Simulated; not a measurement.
# Yb (Yb (111), 4 layers): how the settings move a single-point run

How sensitive is a single-point run of Yb (Yb (111), 4 layers) to its settings? A reference run comes first, then one run with altered input.

Computed with an electronic-structure code (reference: DFT, PBE, PAW with the program's default frozen-core files, scalar-relativistic, unless a step's input says otherwise).

### Step 1. The starting structure

It takes space group P-3m1 (No. 164, trigonal). Conventional cell: a = 3.693 Å, b = 3.693 Å, c = 25.047 Å, α = 90.00°, β = 90.00°, γ = 120.00°. Yb (site symmetry 3m) has 9 Yb at 3.69 Å in its first shell of neighbours. Around Yb (site symmetry 3m) lie 12 Yb at 3.69 Å.

As a file:

```
CELL_PARAMETERS angstrom
3.69334 0.00000 0.00000
-1.84667 3.19853 0.00000
0.00000 0.00000 25.04680
ATOMIC_POSITIONS crystal
Yb 0.00000 0.00000 0.31940
Yb 0.33333 0.66667 0.43980
Yb 0.66667 0.33333 0.56020
Yb 0.00000 0.00000 0.68060
```

### Step 2. Baseline

The input, input.yaml:

```yaml
crystal:
  lattice:
    - [3.6933394647, 0.0, 0.0]
    - [-1.8466697323, 3.1985258012, 0.0]
    - [0.0, 0.0, 25.0468]
  atoms:
    - { symbol: Yb, position: [0.0, 0.0, 0.3194021365] }
    - { symbol: Yb, position: [0.333333334, 0.666666666, 0.4398007117] }
    - { symbol: Yb, position: [0.666666667, 0.333333333, 0.5601992876] }
    - { symbol: Yb, position: [0.0, 0.0, 0.6805978635] }
kpoints:
  mp_grid: { grid: [11, 11, 1] }
scf:
  occupations: { method: fermi_dirac, width: 0.08 }
hamiltonian:
  xc: pbe
  pseudopotentials: { kind: paw }
output:
  forces: true
  stress: true
  eigenvalues: true
  populations: true
efield:
  axis: 3
  amplitude: 0
  dipole_correction: true
```

Command:

```bash
$ dft run input.yaml --threads 2 --pin off --max-ram 6144MiB --backend cpu --events-out ev --progress --plain --runs-dir out
```

Excerpt of the output:

```text
[...]
Basis set: ecut = 420 eV, 5771 PW (Γ), exchange–correlation on 50×50×360 points (8 copies of the dense FFT grid, shifted against one another)
[...]
k-points: 16 of 121 (time reversal used)
[...]
SCF iter   1: F=—  HF=-55179.337253 eV  |F-HF|=—  |Δ(HF+E_count)|=         —  Δρ=6.48e-3  dr2=7.31e-1  ethr=1.77e-3  p=0.000 e·Å  D=3.94e-11 V/Å  ΔV_dip=-0.00 eV  dr2_dipole=6.94e-10  V_vac-E_F(+/−)=2.75/2.75 eV  ⟨swp⟩=7.3  Hψ=3863  notcnv=0
[...]
preconditioner: auto → LDOS  [metal: Δε(μ)=0.140 eV  Ē_g=8.525 eV  σ=0.080 eV  W_gap=0.41  n_scr=72 (ndim 8)  ℏωp=20.3 eV  f_vac=0.484  D(μ)=6.36/eV (n_scr^D=20)  β→1.0]
SCF iter   2: F=—  HF=-55180.158156 eV  |F-HF|=—  |Δ(HF+E_count)|=   8.21e-1  Δρ=1.20e-1  dr2=5.58e1  ethr=7.62e-4  p=-0.000 e·Å  D=-1.55e-6 V/Å  ΔV_dip=0.00 eV  dr2_dipole=3.20e-5  V_vac-E_F(+/−)=2.50/2.50 eV  ⟨swp⟩=3.6  Hψ=1848  notcnv=0  defer=4  recentre
[...]
SCF iter  17: F=—  HF=-55179.280730 eV  |F-HF|=—  |Δ(HF+E_count)|=   6.22e-9  Δρ=5.42e-6  dr2=1.42e-7  ethr=1.04e-10  p=0.000 e·Å  D=1.18e-7 V/Å  ΔV_dip=-0.00 eV  dr2_dipole=8.00e-11  V_vac-E_F(+/−)=2.84/2.84 eV  ⟨swp⟩=7.6  Hψ=3649  notcnv=0
SCF iter  18: F=-55179.280730 eV  HF=-55179.280730 eV  |F-HF|=2.26e-8  |Δ(HF+E_count)|=   4.23e-9  Δρ=2.00e-6  dr2=1.97e-8  ethr=1.04e-10  p=0.000 e·Å  D=6.73e-8 V/Å  ΔV_dip=-0.00 eV  dr2_dipole=2.40e-9  V_vac-E_F(+/−)=2.84/2.84 eV  ⟨swp⟩=4.4  Hψ=3269  notcnv=
[...]
SCF converged after 18 iterations
Free energy (F): -55179.280730 eV
[...]
E sigma→0 (E₀):  -55179.181605 eV
[...]
Fermi energy:    3.855354 eV
Dipole field:    D = -0.000054 V/Å  (p = -0.000088 e·Å, saw-weighted, corrected)
[...]
  P = ⅓ Tr σ = 0.0699 GPa (0.699 kbar)
[...]
```

Wall time 21 s (2 threads of Arm Neoverse V2, shared host); peak memory 0.61 GiB.

### Step 3. Variant: eigensolver.kind davidson, lower_state_search standard, basis.precision f64

input.yaml, as its differences from that of step 2:

```diff
@@ -14,2 +14,4 @@
   occupations: { method: fermi_dirac, width: 0.08 }
+  eigensolver: { kind: davidson }
+  lower_state_search: standard
 hamiltonian:
@@ -26 +28,3 @@
   dipole_correction: true
+basis:
+  precision: f64
```

Command:

```bash
$ dft run input.yaml --threads 2 --pin off --max-ram 6144MiB --backend cpu --events-out ev --progress --plain --runs-dir out
```

The log of the run:

```text
Yb: projections on atomic orbitals take those of the free atom [Kr 4d10] 4f14 5s2 5p6 5d0 6s2, of charge +0.00 (hamiltonian.pseudopotentials.projection_atoms); the dataset's partial waves leave at most 1.5e-4 of an orbital's norm unspanned inside its sphere
Engine: dft
Pseudopotentials: kind: paw
Pseudopotential: Yb, paw, valence charge 24, recommended cutoff 420 eV (normal)
Functional definition: PBE
  parameter kappa = 0.804
  parameter beta = 0.06672455060314922
  exchange = pbe_x(kappa = kappa, mu = beta*pi^2/3)
  correlation = pbe_c(beta = beta)
Crystal: 4 atoms, lattice volume = 295.884 Å³
Basis set: ecut = 420 eV, 5771 PW (Γ), exchange–correlation on 50×50×360 points (8 copies of the dense FFT grid, shifted against one another)
Bands: 58, of which v1, the nominal top of the filled ones, is band 48 counted from 1 (47 counted from 0)
Symmetry: 6 space group operations
k-points: 16 of 121 (time reversal used)
Non-local potential: Yb, projectors of the file, l = 0: 3, l = 1: 2, l = 2: 2, l = 3: 3
PAW form: soft (Blöchl's): semilocal exchange-correlation on the pseudo side does not see the compensation charge
PAW one-centre angular grid: Yb, 590 points (default); XC on 64 Gauss nodes
Initial density: superposition of atomic densities (neutral atoms: chi_scale 0, normalization atom), corrected by the library's trained network
Initial wavefunctions: pseudopotential atomic-orbital guess
Functional: x = pbe(κ = 0.804, μ = 0.2195149727645171), c = pbe(β = 0.06672455060314922)
SCF iter   1: F=—  HF=-55179.333897 eV  |F-HF|=—  |Δ(HF+E_count)|=         —  Δρ=6.50e-3  dr2=7.42e-1  ethr=1.77e-3  p=0.000 e·Å  D=3.94e-11 V/Å  ΔV_dip=-0.00 eV  dr2_dipole=1.04e-7  V_vac-E_F(+/−)=2.75/2.75 eV  ⟨swp⟩=8.7  Hψ=4050  notcnv=0
efield: sawtooth ramp at fractional position 0.9500 (placed from the atoms, in the widest stretch of the axis that holds none; the zero of the levels goes with the place), width 0.1000; the density the first Hamiltonian is built on has a dipole p = 0.000 e·Å; the dipole correction subtracts the counter field D = 3.94e-11 V/Å, which shifts the + side's vacuum level by -0.00 eV against the − side's; the planar-averaged density in the ramp window peaks in size at 2.8e-5 e/Å³
preconditioner: auto → LDOS  [metal: Δε(μ)=0.140 eV  Ē_g=8.528 eV  σ=0.080 eV  W_gap=0.41  n_scr=72 (ndim 8)  ℏωp=20.3 eV  f_vac=0.484  D(μ)=6.35/eV (n_scr^D=20)  β→1.0]
SCF iter   2: F=—  HF=-55180.037336 eV  |F-HF|=—  |Δ(HF+E_count)|=   7.03e-1  Δρ=1.11e-1  dr2=4.75e1  ethr=7.72e-4  p=0.000 e·Å  D=2.87e-5 V/Å  ΔV_dip=-0.00 eV  dr2_dipole=3.47e-5  V_vac-E_F(+/−)=2.53/2.53 eV  ⟨swp⟩=7.8  Hψ=2449  notcnv=0  defer=1  recentre
SCF iter   3: F=—  HF=-55179.321454 eV  |F-HF|=—  |Δ(HF+E_count)|=   7.16e-1  Δρ=6.30e-3  dr2=5.99e-1  ethr=7.72e-4  p=0.000 e·Å  D=4.74e-6 V/Å  ΔV_dip=-0.00 eV  dr2_dipole=4.08e-9  V_vac-E_F(+/−)=2.76/2.76 eV  ⟨swp⟩=6.6  Hψ=2322  notcnv=0
SCF iter   4: F=—  HF=-55179.311446 eV  |F-HF|=—  |Δ(HF+E_count)|=   1.00e-2  Δρ=6.01e-3  dr2=4.01e-1  ethr=6.24e-4  p=-0.000 e·Å  D=-3.74e-6 V/Å  ΔV_dip=0.00 eV  dr2_dipole=4.40e-9  V_vac-E_F(+/−)=2.78/2.78 eV  ⟨swp⟩=2.0  Hψ=1824  notcnv=0
SCF iter   5: F=—  HF=-55179.296960 eV  |F-HF|=—  |Δ(HF+E_count)|=   1.45e-2  Δρ=4.58e-3  dr2=2.62e-1  ethr=4.18e-4  p=-0.000 e·Å  D=-1.01e-5 V/Å  ΔV_dip=0.00 eV  dr2_dipole=3.71e-8  V_vac-E_F(+/−)=2.79/2.79 eV  ⟨swp⟩=2.0  Hψ=1851  notcnv=0
SCF iter   6: F=—  HF=-55179.284915 eV  |F-HF|=—  |Δ(HF+E_count)|=   1.20e-2  Δρ=4.11e-3  dr2=7.51e-2  ethr=2.73e-4  p=-0.000 e·Å  D=-1.36e-5 V/Å  ΔV_dip=0.00 eV  dr2_dipole=2.63e-10  V_vac-E_F(+/−)=2.83/2.83 eV  ⟨swp⟩=5.6  Hψ=1864  notcnv=0  defer=1
iter 7 solved again at ethr=6.37e-6 eV; its pass at ethr=7.83e-5 eV (dr2=6.11e-3 eV) is discarded
SCF iter   7: F=—  HF=-55179.280900 eV  |F-HF|=—  |Δ(HF+E_count)|=   4.01e-3  Δρ=1.38e-3  dr2=5.79e-3  ethr=6.37e-6  p=-0.000 e·Å  D=-8.17e-6 V/Å  ΔV_dip=0.00 eV  dr2_dipole=1.37e-10  V_vac-E_F(+/−)=2.84/2.84 eV  ⟨swp⟩=5.5  Hψ=3797  notcnv=0
SCF iter   8: F=—  HF=-55179.282636 eV  |F-HF|=—  |Δ(HF+E_count)|=   1.74e-3  Δρ=3.23e-3  dr2=3.93e-2  ethr=6.03e-6  p=0.000 e·Å  D=1.54e-6 V/Å  ΔV_dip=-0.00 eV  dr2_dipole=1.85e-9  V_vac-E_F(+/−)=2.84/2.84 eV  ⟨swp⟩=4.0  Hψ=2244  notcnv=0  recentre
SCF iter   9: F=—  HF=-55179.280698 eV  |F-HF|=—  |Δ(HF+E_count)|=   1.94e-3  Δρ=3.57e-4  dr2=1.24e-3  ethr=6.03e-6  p=0.000 e·Å  D=3.18e-6 V/Å  ΔV_dip=-0.00 eV  dr2_dipole=9.31e-10  V_vac-E_F(+/−)=2.85/2.85 eV  ⟨swp⟩=3.0  Hψ=1943  notcnv=0
SCF iter  10: F=—  HF=-55179.280665 eV  |F-HF|=—  |Δ(HF+E_count)|=   3.24e-5  Δρ=1.53e-4  dr2=1.35e-4  ethr=1.29e-6  p=0.000 e·Å  D=1.88e-7 V/Å  ΔV_dip=-0.00 eV  dr2_dipole=2.33e-11  V_vac-E_F(+/−)=2.84/2.84 eV  ⟨swp⟩=2.4  Hψ=1751  notcnv=0
SCF iter  11: F=—  HF=-55179.280730 eV  |F-HF|=—  |Δ(HF+E_count)|=   6.47e-5  Δρ=2.07e-4  dr2=1.49e-4  ethr=1.40e-7  p=0.000 e·Å  D=1.25e-6 V/Å  ΔV_dip=-0.00 eV  dr2_dipole=9.50e-9  V_vac-E_F(+/−)=2.84/2.84 eV  ⟨swp⟩=5.2  Hψ=2799  notcnv=0
SCF iter  12: F=—  HF=-55179.280724 eV  |F-HF|=—  |Δ(HF+E_count)|=   6.51e-6  Δρ=5.38e-5  dr2=1.55e-5  ethr=1.40e-7  p=-0.000 e·Å  D=-4.52e-7 V/Å  ΔV_dip=0.00 eV  dr2_dipole=1.93e-8  V_vac-E_F(+/−)=2.84/2.84 eV  ⟨swp⟩=2.0  Hψ=1748  notcnv=0
SCF iter  13: F=—  HF=-55179.280731 eV  |F-HF|=—  |Δ(HF+E_count)|=   7.68e-6  Δρ=6.04e-5  dr2=1.42e-5  ethr=1.61e-8  p=0.000 e·Å  D=4.92e-7 V/Å  ΔV_dip=-0.00 eV  dr2_dipole=2.31e-7  V_vac-E_F(+/−)=2.84/2.84 eV  ⟨swp⟩=5.0  Hψ=2689  notcnv=0
SCF iter  14: F=—  HF=-55179.280734 eV  |F-HF|=—  |Δ(HF+E_count)|=   2.73e-6  Δρ=1.54e-4  dr2=1.02e-4  ethr=1.48e-8  p=-0.000 e·Å  D=-2.72e-6 V/Å  ΔV_dip=0.00 eV  dr2_dipole=4.73e-6  V_vac-E_F(+/−)=2.84/2.84 eV  ⟨swp⟩=4.1  Hψ=2533  notcnv=0  recentre
SCF iter  15: F=—  HF=-55179.280733 eV  |F-HF|=—  |Δ(HF+E_count)|=   4.88e-7  Δρ=9.36e-5  dr2=3.16e-5  ethr=1.48e-8  p=0.000 e·Å  D=1.53e-6 V/Å  ΔV_dip=-0.00 eV  dr2_dipole=5.80e-7  V_vac-E_F(+/−)=2.84/2.84 eV  ⟨swp⟩=2.6  Hψ=1760  notcnv=0
SCF iter  16: F=—  HF=-55179.280730 eV  |F-HF|=—  |Δ(HF+E_count)|=   3.43e-6  Δρ=4.61e-5  dr2=6.79e-6  ethr=1.48e-8  p=0.000 e·Å  D=5.60e-7 V/Å  ΔV_dip=-0.00 eV  dr2_dipole=8.66e-9  V_vac-E_F(+/−)=2.84/2.84 eV  ⟨swp⟩=2.0  Hψ=1743  notcnv=0
SCF iter  17: F=—  HF=-55179.280729 eV  |F-HF|=—  |Δ(HF+E_count)|=   5.63e-7  Δρ=1.52e-5  dr2=9.76e-7  ethr=7.07e-9  p=-0.000 e·Å  D=-2.58e-7 V/Å  ΔV_dip=0.00 eV  dr2_dipole=8.68e-9  V_vac-E_F(+/−)=2.84/2.84 eV  ⟨swp⟩=3.2  Hψ=1898  notcnv=0
SCF iter  18: F=—  HF=-55179.280730 eV  |F-HF|=—  |Δ(HF+E_count)|=   1.46e-7  Δρ=1.16e-5  dr2=4.85e-7  ethr=1.02e-9  p=0.000 e·Å  D=1.16e-7 V/Å  ΔV_dip=-0.00 eV  dr2_dipole=1.13e-8  V_vac-E_F(+/−)=2.84/2.84 eV  ⟨swp⟩=4.9  Hψ=2414  notcnv=0
SCF iter  19: F=—  HF=-55179.280730 eV  |F-HF|=—  |Δ(HF+E_count)|=   6.32e-8  Δρ=7.53e-6  dr2=2.60e-7  ethr=5.06e-10  p=-0.000 e·Å  D=-1.57e-7 V/Å  ΔV_dip=0.00 eV  dr2_dipole=5.01e-10  V_vac-E_F(+/−)=2.84/2.84 eV  ⟨swp⟩=2.2  Hψ=1746  notcnv=0
SCF iter  20: F=-55179.280729 eV  HF=-55179.280730 eV  |F-HF|=8.98e-8  |Δ(HF+E_count)|=   2.12e-8  Δρ=3.77e-6  dr2=9.12e-8  ethr=2.71e-10  p=-0.000 e·Å  D=-1.05e-7 V/Å  ΔV_dip=0.00 eV  dr2_dipole=4.39e-9  V_vac-E_F(+/−)=2.84/2.84 eV  ⟨swp⟩=2.2  Hψ=1746  notcnv=0
SCF 1 converged in 20 iterations: F = -55179.280729 eV  dr2 = 9.12e-8
  Residual-converged pass: ⟨swp⟩=4.0  Hψ=3201  notcnv=0  max |occ|·‖R‖ = 6.4e-6 eV (tolerance 6.7e-6 eV)  dr2=7.13e-8  dr2_onsite=1.94e-8  max |Δocc| = 1.6e-9
SCF converged after 20 iterations
Free energy (F): -55179.280729 eV
Harris-Foulkes:  -55179.280730 eV  (|F-HF|=8.98e-8)
Internal energy: -55179.082494 eV  (E = F + TS)
E sigma→0 (E₀):  -55179.181612 eV
Entropy (-TS):   -0.198235 eV (-49.559 meV/atom)
Fermi energy:    3.855258 eV
Dipole field:    D = 0.000072 V/Å  (p = 0.000119 e·Å, saw-weighted, corrected)
Work function:   Φ+ = 2.8390 eV   Φ− = 2.8408 eV
Levels:          The Fermi level and band energies are counted from a zero that moves with the ramp; work functions are not
--- Per-component energies (eV) ---
  E_band       = -664.489475
  E_kinetic    = 1411.546919
  E_local      = -108220.887232  (includes V_loc(G=0)·N_el)
  E_nonlocal   = 2209.684555
  E_hartree    = 52142.169433
  E_xc         = -649.175712
  E_vxc        = -807.954005  (∫ρ·V_xc dr)
  E_paw        = -29420.691884  (= ΣΔE_a)
  E_vpaw       = 458.882991  (= ΣTr[D̂ρ^β])
  E_aug_tail   = 0.000011  (compensation charges beyond the density's cutoff)
  E_efield     = 0.000000  (sawtooth field / dipole correction)
  E_vefield    = 0.000000  (∫n·V_field dr)
  E_ewald      = 27348.271416
  E_smearing   = -0.198235  (= −TS)
  E_closure    = -0.000000  (closes the sum)
  Σ components = -55179.280729   (vs F -55179.280729, Δ=0.00e0)
--- Forces (eV/Å), atoms counted from 1 ---
  atom   1  Yb     0.00000000     0.00000000     0.06918151
  atom   2  Yb    -0.00000000    -0.00000000    -0.07394832
  atom   3  Yb     0.00000000     0.00000000     0.07395433
  atom   4  Yb     0.00000000    -0.00000000    -0.06918373
  max |Σ_I F_I| component: 3.80e-6 eV/Å
--- Stress (GPa, compression-positive) ---
        0.214006       0.000000       0.000000
       -0.000000       0.214006       0.000000
        0.000000       0.000000      -0.218170
  P = ⅓ Tr σ = 0.0699 GPa (0.699 kbar)
--- Band table (eV; the first three rows and the last of 16) ---
  k-point 0: bands = ["-47.9648", "-47.9648", "-47.8284", "-47.8197", "-20.4752", "-20.4538", "-20.2674", "-20.2207", "-20.2207", "-20.2206", "-20.2206", "-20.1128", "-20.0695", "-20.0695", "-20.0457", "-20.0457", "-1.1596", "-0.5067", "0.4550", "1.4607", "3.2681", "3.2774", "3.2922", "3.2940", "3.3155", "3.3244", "3.3358", "3.3531", "3.3540", "3.3540", "3.3629", "3.3629", "3.3731", "3.3731", "3.3753", "3.3753", "3.4077", "3.4077", "3.4132", "3.4132", "3.4294", "3.4294", "3.4409", "3.4409", "3.4514", "3.4515", "3.4626", "3.4644", "3.9790", "4.1167", "4.7531", "5.4989", "6.2468", "6.5267", "6.5267", "6.5511", "6.6947", "6.6947"]
  k-point 1: bands = ["-47.9639", "-47.9638", "-47.8273", "-47.8190", "-20.4693", "-20.4502", "-20.2723", "-20.2438", "-20.2361", "-20.2260", "-20.2259", "-20.1175", "-20.0858", "-20.0753", "-20.0659", "-20.0498", "-0.9893", "-0.3403", "0.6194", "1.6306", "3.2702", "3.2802", "3.2936", "3.2974", "3.3175", "3.3297", "3.3363", "3.3535", "3.3546", "3.3552", "3.3611", "3.3664", "3.3720", "3.3748", "3.3767", "3.3785", "3.4038", "3.4061", "3.4086", "3.4122", "3.4281", "3.4287", "3.4337", "3.4373", "3.4422", "3.4440", "3.4538", "3.4553", "3.9928", "4.1755", "4.7672", "5.4847", "6.1930", "6.2536", "6.4326", "6.5766", "6.6606", "6.6837"]
  k-point 2: bands = ["-47.9614", "-47.9614", "-47.8244", "-47.8170", "-20.4537", "-20.4411", "-20.3132", "-20.3038", "-20.2512", "-20.2401", "-20.2399", "-20.1559", "-20.1173", "-20.1045", "-20.0906", "-20.0612", "-0.4991", "0.1346", "1.0819", "2.0997", "3.2766", "3.2882", "3.2980", "3.3075", "3.3213", "3.3363", "3.3432", "3.3529", "3.3575", "3.3580", "3.3595", "3.3687", "3.3751", "3.3783", "3.3832", "3.3860", "3.3917", "3.4028", "3.4050", "3.4052", "3.4125", "3.4163", "3.4189", "3.4267", "3.4287", "3.4307", "3.4384", "3.4473", "3.9944", "4.3181", "4.8130", "5.3728", "5.6658", "5.8058", "5.9734", "6.2810", "6.7100", "6.9895"]
  k-point 15: bands = ["-47.9518", "-47.9518", "-47.8118", "-47.8109", "-20.4402", "-20.4380", "-20.4066", "-20.4035", "-20.3876", "-20.3843", "-20.2810", "-20.2692", "-20.2344", "-20.1977", "-20.1512", "-20.1398", "3.0553", "3.1752", "3.2536", "3.2620", "3.2911", "3.3046", "3.3206", "3.3436", "3.3440", "3.3509", "3.3515", "3.3546", "3.3569", "3.3631", "3.3635", "3.3661", "3.3691", "3.3731", "3.3744", "3.3800", "3.3935", "3.4102", "3.4139", "3.4149", "3.4239", "3.4240", "3.4346", "3.4368", "3.4930", "3.5479", "3.7118", "3.7198", "3.9413", "4.1989", "4.3346", "4.5982", "4.8046", "4.8994", "4.9269", "5.4242", "5.4842", "6.9402"]
--- Löwdin populations: 4 sites ---
  site symbol       q [e]
     0     Yb     23.9026
     1     Yb     24.0204
     2     Yb     24.0204
     3     Yb     23.9025
  spilling = 0.001606 (of n_electrons = 96.000000)
```

Wall time 45 s (2 threads of Arm Neoverse V2, shared host); peak memory 0.58 GiB.

Changing the solver, search for lower states and arithmetic precision hardly moves the energy: 0.0 meV/atom. Cost: 20 SCF cycles against 18, 45 s against 21 s.

### Step 4. All runs together

| run | ending | energy change | gap (eV) | force (eV/Å) | cycles | time |
| --- | --- | --- | --- | --- | --- | --- |
| reference | converged | 0 | 0.00 | 0.07 | 18 | 21 s |
| 1: eigensolver.kind davidson, lower_state_search standard, basis.precision f64 | converged | 0.0 meV/atom | 0.00 | 0.07 | 20 | 45 s |

Residual by cycle in the longest SCF loop of each run; runs are numbered as in the table. The quantity is the density residual dr2, in eV.

| cycle | reference | run 1 |
| --- | --- | --- |
| 1 | 0.731 | 0.742 |
| 3 | 0.62 | 0.599 |
| 4 | 0.407 | 0.401 |
| 6 | 7.0e-4 | 0.0751 |
| 8 | 6.8e-4 | 0.0393 |
| 10 | 1.1e-4 | 1.4e-4 |
| 11 | 4.3e-5 | 1.5e-4 |
| 13 | 4.0e-6 | 1.4e-5 |
| 15 | 1.3e-6 | 3.2e-5 |
| 17 | 1.4e-7 | 9.8e-7 |
| 18 | 2.0e-8 | 4.9e-7 |
| 20 | - | 9.1e-8 |

What this shows: Changing the solver, search for lower states and arithmetic precision leaves the energy as it was (0.0 meV/atom). Cost: 20 SCF cycles against 18, 45 s against 21 s.
